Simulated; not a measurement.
**ClZn: rigid scan of one bond length**

How does the energy of ClZn change as one bond is stretched? Wanted for ClZn: a rigid scan of one bond length. SMILES: [Cl][Zn].

Computed with the Python package of the program. Level of theory: r2SCAN0/def2-SVP.

### Step 1. The system

Bond lengths: Cl1–Zn2 1.954 Å.

No structure file is read: the coordinates are typed or built in the script.

### Step 2. Script

File clzn.py:

```python
# -*- coding: utf-8 -*-
'''Potential curve of ClZn along one bond.'''

import dft
from ase.data import atomic_masses, atomic_numbers
import matplotlib.pyplot as plt
import numpy as np

config = {
    'basis': 'def2-SVP',
    'functional': 'r2scan0',
}

system = (
    dft.Crystal.molecule()
    .atom('Cl', [-0.8175, 0.2448, -0.4292])
    .atom('Zn', [0.8469, -0.305, 0.4332])
)

symbols = [site.symbol for site in system.cartesian_sites]
start = np.array([site.position_ang for site in system.cartesian_sites])
axis = (start[1] - start[0]) / np.linalg.norm(start[1] - start[0])
moving = [1]
lengths, energies = [1.719, 1.797, 1.875, 1.954, 2.032, 2.11, 2.188, 2.305], []
for length in lengths:
    xyz = start.copy()
    xyz[moving] += (length - np.linalg.norm(start[1] - start[0])) * axis
    point = dft.Crystal.molecule()
    for symbol, place in zip(symbols, xyz):
        point = point.atom(symbol, place.tolist())
    calc = (
        point.calculation()
        .basis(gaussian=config['basis'])  # atom-centred Gaussian functions
        .functional(config['functional'])
        .spin('collinear', total=1)
    )
    rep = calc.run().report
    energies.append(rep['free_energy_ev'])
    print(f'r = {length:6.3f} A  E = {energies[-1]:.5f} eV  <S^2> = {abs(rep["mean_field"]["state"]["spin_squared"]):.3f}')

# quartic fit about the minimum
fit = np.polynomial.Polynomial.fit(lengths, np.array(energies) - min(energies), 4).convert()
roots = [r.real for r in fit.deriv().roots() if abs(r.imag) < 1e-9 and fit.deriv(2)(r.real) > 0]
r_e = min(roots, key=lambda r: abs(r - lengths[int(np.argmin(energies))]))
print(f'minimum of the fit at {r_e:.4f} A, force constant {fit.deriv(2)(r_e):.2f} eV/A^2')
m1, m2 = (atomic_masses[atomic_numbers[s]] for s in symbols)
mu = m1 * m2 / (m1 + m2)
print(f'harmonic wavenumber {521.4709 * np.sqrt(fit.deriv(2)(r_e) / mu):.0f} 1/cm, rotational constant {16.857629 / (mu * r_e ** 2):.4f} 1/cm')
plt.figure(figsize=(4.5, 3))
plt.plot(lengths, np.array(energies) - min(energies), 'o-')
plt.xlabel('bond length (A)')
plt.ylabel('E - E(min) (eV)')
plt.tight_layout()
plt.savefig('scan.png', dpi=100)
```

### Step 3. What the engine is handed

The engine receives this input (first run):

```yaml
crystal:
  periodic: [false, false, false]
  atoms:
    - { symbol: Cl, position_ang: [-0.8175, 0.2448, -0.4292] }
    - { symbol: Zn, position_ang: [0.6470886970743115, -0.23899648260721967, 0.3296688370324959] }
basis:
  gaussian:
    orbitals: def2-SVP
hamiltonian:
  xc: r2scan0
magnetization:
  spin_polarized: true
  initial_magnetization: 1.0
```

### Step 4. The run

Launch:

```bash
> python clzn.py
```

Standard output:

```text
r =  1.719 A  E = -60927.36093 eV  <S^2> = 0.752
r =  1.797 A  E = -60928.36635 eV  <S^2> = 0.752
r =  1.875 A  E = -60929.02845 eV  <S^2> = 0.752
r =  1.954 A  E = -60929.44397 eV  <S^2> = 0.753
r =  2.032 A  E = -60929.67144 eV  <S^2> = 0.753
r =  2.110 A  E = -60929.76784 eV  <S^2> = 0.753
r =  2.188 A  E = -60929.77037 eV  <S^2> = 0.753
r =  2.305 A  E = -60929.65642 eV  <S^2> = 0.754
minimum of the fit at 2.1534 A, force constant 12.27 eV/A^2
harmonic wavenumber 381 1/cm, rotational constant 0.1582 1/cm
```

Run time: 34 s. Hardware: 1 thread of Arm Neoverse V1, shared host; peak memory 0.26 GiB.

### Step 5. Inputs of later runs

The engine's inputs for some of the other runs:

Run 2, against run 1:

```diff
@@ -5 +5 @@
-    - { symbol: Zn, position_ang: [0.6470886970743115, -0.23899648260721967, 0.3296688370324959] }
+    - { symbol: Zn, position_ang: [0.7135447287042103, -0.26094885354576713, 0.36410267606014834] }
```

Run 6, against run 1:

```diff
@@ -5 +5 @@
-    - { symbol: Zn, position_ang: [0.6470886970743115, -0.23899648260721967, 0.3296688370324959] }
+    - { symbol: Zn, position_ang: [0.9802208556293176, -0.3490397779530154, 0.5022794916454719] }
```

Run 8, against run 1:

```diff
@@ -5 +5 @@
-    - { symbol: Zn, position_ang: [0.6470886970743115, -0.23899648260721967, 0.3296688370324959] }
+    - { symbol: Zn, position_ang: [1.1463609347040653, -0.4039207052993842, 0.5883640892146034] }
```

Lines on the test bed's own set-up are left out of the output.

A comment line of the script is reworded here; the code is as run.

### Step 6. Run by run

The 8 runs, in the order started:

```
run  distance (Å)  energy from run 7 (eV)  <S²>  SCF cycles  CPU time (s)
  1          1.72                  2.4094  0.75          16           4.2
  2          1.80                  1.4040  0.75          16           4.1
  3          1.88                  0.7419  0.75          16             4
  4          1.95                  0.3264  0.75          16           4.1
  5          2.03                  0.0989  0.75          16           4.1
  6          2.11                  0.0025  0.75          16             4
  7          2.19                  0.0000  0.75          17             4
  8          2.31                  0.1139  0.75          17             4
```

### Step 7. What came out

```
                        quantity     value
bond length at the fit's minimum  2.1534 Å
                   runs compared         8
                 range of energy  2.409 eV
      lowest point, distance (Å)      2.19
```

What this shows: The lowest point is at 2.188 Å. At the shortest distance (1.72 Å) the energy is 2.41 eV higher, at the longest (2.31 Å) 0.11 eV. Notes:
- The basis set is modest, and single-reference methods fail as a bond breaks.
- The species is open-shell (spin multiplicity 2).
- The spin state was assumed, and another may lie lower.
